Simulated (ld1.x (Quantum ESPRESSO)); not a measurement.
# Silver: generating and testing an ultrasoft potential

Aim: build the potential from the settings below, then test how well it stands in for the atom: other configurations, scattering, ghost states and the plane-wave cutoff that it needs.

Method: ld1.x (Quantum ESPRESSO) 7.5, PBE, scalar-relativistic.

## Step 1: Starting point

The settings as typed:

| Item | Value |
| --- | --- |
| element | silver (Ag, Z = 47) |
| type | ultrasoft |
| frozen core | [Ar] 3d10 |
| valence charge | 19 |
| reference configuration | 4s2 4p6 4d10 5s1 5p0 |
| partial waves | 4s (bound): rcut 1.20, rcutus 1.25 bohr; 5s (bound): rcut 1.20, rcutus 1.25 bohr; 4p (bound): rcut 1.85, rcutus 2.05 bohr; 5p (bound, empty): rcut 1.85, rcutus 2.05 bohr; 4d (bound): rcut 1.00, rcutus 1.54 bohr; 4d channel at 0.05 Ry: rcut 1.00, rcutus 1.54 bohr |
| local potential | all-electron potential smoothed inside 1.95 bohr (lloc = -2) |
| core correction | not asked for |
| augmentation charge | PSQ, inside the norm-conserving radii |

The nodes and maxima of the atom's own shells, from an earlier all-electron run, set the scale for the radii.

All-electron outer shells of the reference configuration (PBE, scalar-relativistic, ld1.x):

| shell | level (eV) | outermost node (bohr) | outermost maximum (bohr) |
| --- | --- | --- | --- |
| 3p | -557.49 | 0.15 | 0.32 |
| 3d | -358.48 | – | 0.27 |
| 4s | -95.05 | 0.44 | 0.82 |
| 4p | -58.57 | 0.44 | 0.87 |
| 4d | -7.44 | 0.43 | 1.04 |
| 5s | -4.40 | 1.11 | 2.49 |
| 5p | -0.74 | 1.25 | 3.86 |

## Step 2: Generation

Input file Ag.in:

```
 &input
   title='Ag', zed=47., rel=1, dft='PBE', iswitch=3,
   config='[Kr] 4d10 5s1 5p0',
   nld=3, rlderiv=2.25, eminld=-9.0, emaxld=5.0, deld=0.04
 /
 &inputp
   pseudotype=3, tm=.true., lloc=-2, rcloc=1.95,
   nlcc=.false.,
   which_augfun='PSQ', rmatch_augfun_nc=.true.,
   file_pseudopw='Ag.UPF', file_wfcaegen='ae.wfc', file_wfcncgen='nc.wfc', file_beta='beta', file_chi='chi', file_wfcusgen='us.wfc'
 /
6
4S  1  0   2.00   0.00  1.20  1.25  0.0
5S  2  0   1.00   0.00  1.20  1.25  0.0
4P  2  1   6.00   0.00  1.85  2.05  0.0
5P  3  1   0.00   0.00  1.85  2.05  0.0
4D  3  2  10.00   0.00  1.00  1.54  0.0
4D  3  2   0.00   0.05  1.00  1.54  0.0
 &test
   configts(1)='4s2 4p6 4d10 5s1 5p0'
 /
```

Launch:

```sh
$ ld1.x < Ag.in > Ag.out
```

What the program wrote to Ag.out (without the banner and most projector matrices):

```text
     Program LD1 v.7.5
     --------------------------- All-electron run ----------------------------

     Ag
     scalar relativistic calculation

     atomic number is 47.00
     dft =PBE   lsd =0 sic =0 latt =0  beta=0.20 tr2=1.0E-14
     Exchange-correlation= PBE
                           (   1   4   3   4   0   0   0)
     mesh =1237 r(mesh) =  99.46963 a.u. xmin = -7.00 dx = 0.01250
     1 Ry =  13.60569312 eV, c = 137.03599908

     n l     nl                  e(Ry)          e(Ha)          e(eV)
     1 0     1S 1( 2.00)     -1861.7536      -930.8768    -25330.4483
     2 0     2S 1( 2.00)      -274.1154      -137.0577     -3729.5296
     2 1     2P 1( 6.00)      -245.8688      -122.9344     -3345.2153
     3 0     3S 1( 2.00)       -50.2523       -25.1262      -683.7174
     3 1     3P 1( 6.00)       -40.9750       -20.4875      -557.4932
     4 0     4S 1( 2.00)        -6.9861        -3.4931       -95.0511
     4 1     4P 1( 6.00)        -4.3046        -2.1523       -58.5668
     3 2     3D 1(10.00)       -26.3476       -13.1738      -358.4778
     4 2     4D 1(10.00)        -0.5471        -0.2735        -7.4433
     5 0     5S 1( 1.00)        -0.3237        -0.1619        -4.4046
     5 1     5P 1( 0.00)        -0.0541        -0.0271        -0.7367

     final scf error:  5.8E-15 reached in  29 iterations

     Etot =  -10632.075544 Ry,   -5316.037772 Ha, -144656.757108 eV

     Ekin =   11045.682223 Ry,    5522.841111 Ha,  150284.162659 eV
     Encl =  -25700.050737 Ry,  -12850.025369 Ha, -349667.003579 eV
     Eh   =    4320.465290 Ry,    2160.232645 Ha,   58782.924888 eV
     Exc  =    -298.172319 Ry,    -149.086160 Ha,   -4056.841075 eV

     normalization and overlap integrals

     s(1S/1S) =  1.000000  <r> =   0.0311  <r2> =    0.0013  r(max) =   0.0202
     s(2S/2S) =  1.000000  <r> =   0.1349  <r2> =    0.0215  r(max) =   0.1136
     s(2P/2P) =  1.000000  <r> =   0.1177  <r2> =    0.0169  r(max) =   0.0907
     s(3S/3S) =  1.000000  <r> =   0.3685  <r2> =    0.1553  r(max) =   0.3328
     s(3P/3P) =  1.000000  <r> =   0.3676  <r2> =    0.1569  r(max) =   0.3246
     s(4S/4S) =  1.000000  <r> =   0.9120  <r2> =    0.9431  r(max) =   0.8186
     s(4P/4P) =  1.000000  <r> =   1.0010  <r2> =    1.1499  r(max) =   0.8714
     s(3D/3D) =  1.000000  <r> =   0.3458  <r2> =    0.1425  r(max) =   0.2725
     s(4D/4D) =  1.000000  <r> =   1.4179  <r2> =    2.5077  r(max) =   1.0381
     s(5S/5S) =  1.000000  <r> =   3.1661  <r2> =   11.7172  r(max) =   2.4902
     s(5P/5P) =  1.000000  <r> =   5.3534  <r2> =   35.0967  r(max) =   3.8569

     ------------------------ End of All-electron run ------------------------

     --------------------- Generating US pseudopotential ---------------------

      Generating local potential from pseudized AE potential:
      Matching radius rcloc =   1.9500
      Enforcing V''(0)=0 (lloc=-2)

      Local pseudo, rcloc= 1.964 Estimated cut-off energy=     8.52 Ry
      Wfc-us  4S rcutus= 1.252  Estimated cut-off energy=    33.56 Ry
      Wfc-us  5S rcutus= 1.252  Estimated cut-off energy=    62.09 Ry
      Wfc-us  4P rcutus= 2.064  Estimated cut-off energy=    20.89 Ry
      Wfc-us  5P rcutus= 2.064  Estimated cut-off energy=    15.81 Ry
      Wfc-us  4D rcutus= 1.529  Estimated cut-off energy=    49.29 Ry
      Wfc-us  4D rcutus= 1.529  Estimated cut-off energy=    51.78 Ry

     Q pseudized with Bessel functions
     Expected ecutrho=     381.5948 due to l1=  2   l2=  2

     ------------------- End of pseudopotential generation -------------------

     [... the all-electron block is printed once more ...]


     Computing logarithmic derivative in   2.23921
     Computing logarithmic derivative in   2.23921
     Computing the partial wave expansion
     R is outside the sphere for l=    0 j= 0.00
     R is outside the sphere for l=    0 j= 0.00
     R is outside the sphere for l=    1 j= 0.00
     R is outside the sphere for l=    1 j= 0.00
     R is outside the sphere for l=    2 j= 0.00
     R is outside the sphere for l=    2 j= 0.00

     ---------------------- Testing the pseudopotential ----------------------

     Ag
     scalar relativistic calculation

     atomic number is 47.00   valence charge is 19.00
     dft =PBE   lsd =0 sic =0 latt =0  beta=0.20 tr2=1.0E-14
     mesh =1237 r(mesh) =  99.46963 xmin = -7.00 dx = 0.01250

     n l     nl             e AE (Ry)        e PS (Ry)    De AE-PS (Ry)
     1 0     4S   1( 2.00)       -6.98613       -6.98610       -0.00002
     2 1     4P   1( 6.00)       -4.30458       -4.30456       -0.00002
     3 2     4D   1(10.00)       -0.54707       -0.54706       -0.00001
     2 0     5S   1( 1.00)       -0.32373       -0.32373       -0.00000
     3 1     5P   1( 0.00)       -0.05415       -0.05415       -0.00000

     eps = 6.0E-15  iter = 11

     Etot =  -10632.075544 Ry,   -5316.037772 Ha, -144656.757108 eV
     Etotps =  -296.608181 Ry,    -148.304090 Ha,   -4035.559885 eV

     Ekin =      75.448692 Ry,      37.724346 Ha,    1026.531744 eV
     Encl =    -547.636256 Ry,    -273.818128 Ha,   -7450.970847 eV
     Ehrt =     259.502076 Ry,     129.751038 Ha,    3530.705615 eV
     Ecxc =     -27.924922 Ry,     -13.962461 Ha,    -379.937923 eV
     Epseu=     -55.997770 Ry,     -27.998885 Ha,    -761.888473 eV

     ---------------------- End of pseudopotential test ----------------------
```

Wall time 1.6 s (1 thread of Neoverse-V2, shared host). (Generation and the later configuration tests together.)

Partial waves on a coarse radial grid (AE all-electron, PS pseudo):

| r (bohr) | 4d AE | 4d PS |
| --- | --- | --- |
| 0.103 | -0.2251 | 0.0032 |
| 0.205 | -0.4451 | 0.0244 |
| 0.308 | -0.3423 | 0.0775 |
| 0.410 | -0.0635 | 0.1667 |
| 0.513 | 0.2451 | 0.2896 |
| 0.615 | 0.5033 | 0.4313 |
| 0.718 | 0.6932 | 0.5765 |
| 0.820 | 0.8124 | 0.7038 |
| 0.923 | 0.8752 | 0.8003 |
| 1.025 | 0.8950 | 0.8562 |
| 1.128 | 0.8853 | 0.8723 |
| 1.230 | 0.8568 | 0.8558 |
| 1.332 | 0.8169 | 0.8183 |
| 1.435 | 0.7703 | 0.7707 |
| 1.538 | 0.7210 | 0.7210 |
| 1.640 | 0.6719 | 0.6719 |
| 1.743 | 0.6234 | 0.6234 |
| 1.845 | 0.5773 | 0.5773 |
| 1.948 | 0.5333 | 0.5333 |
| 2.050 | 0.4924 | 0.4924 |
| 2.153 | 0.4539 | 0.4539 |
| 2.255 | 0.4185 | 0.4185 |
| 2.358 | 0.3854 | 0.3854 |
| 2.460 | 0.3552 | 0.3552 |
| 2.562 | 0.3273 | 0.3273 |
| 2.665 | 0.3013 | 0.3013 |

[end of part 1 of 2]
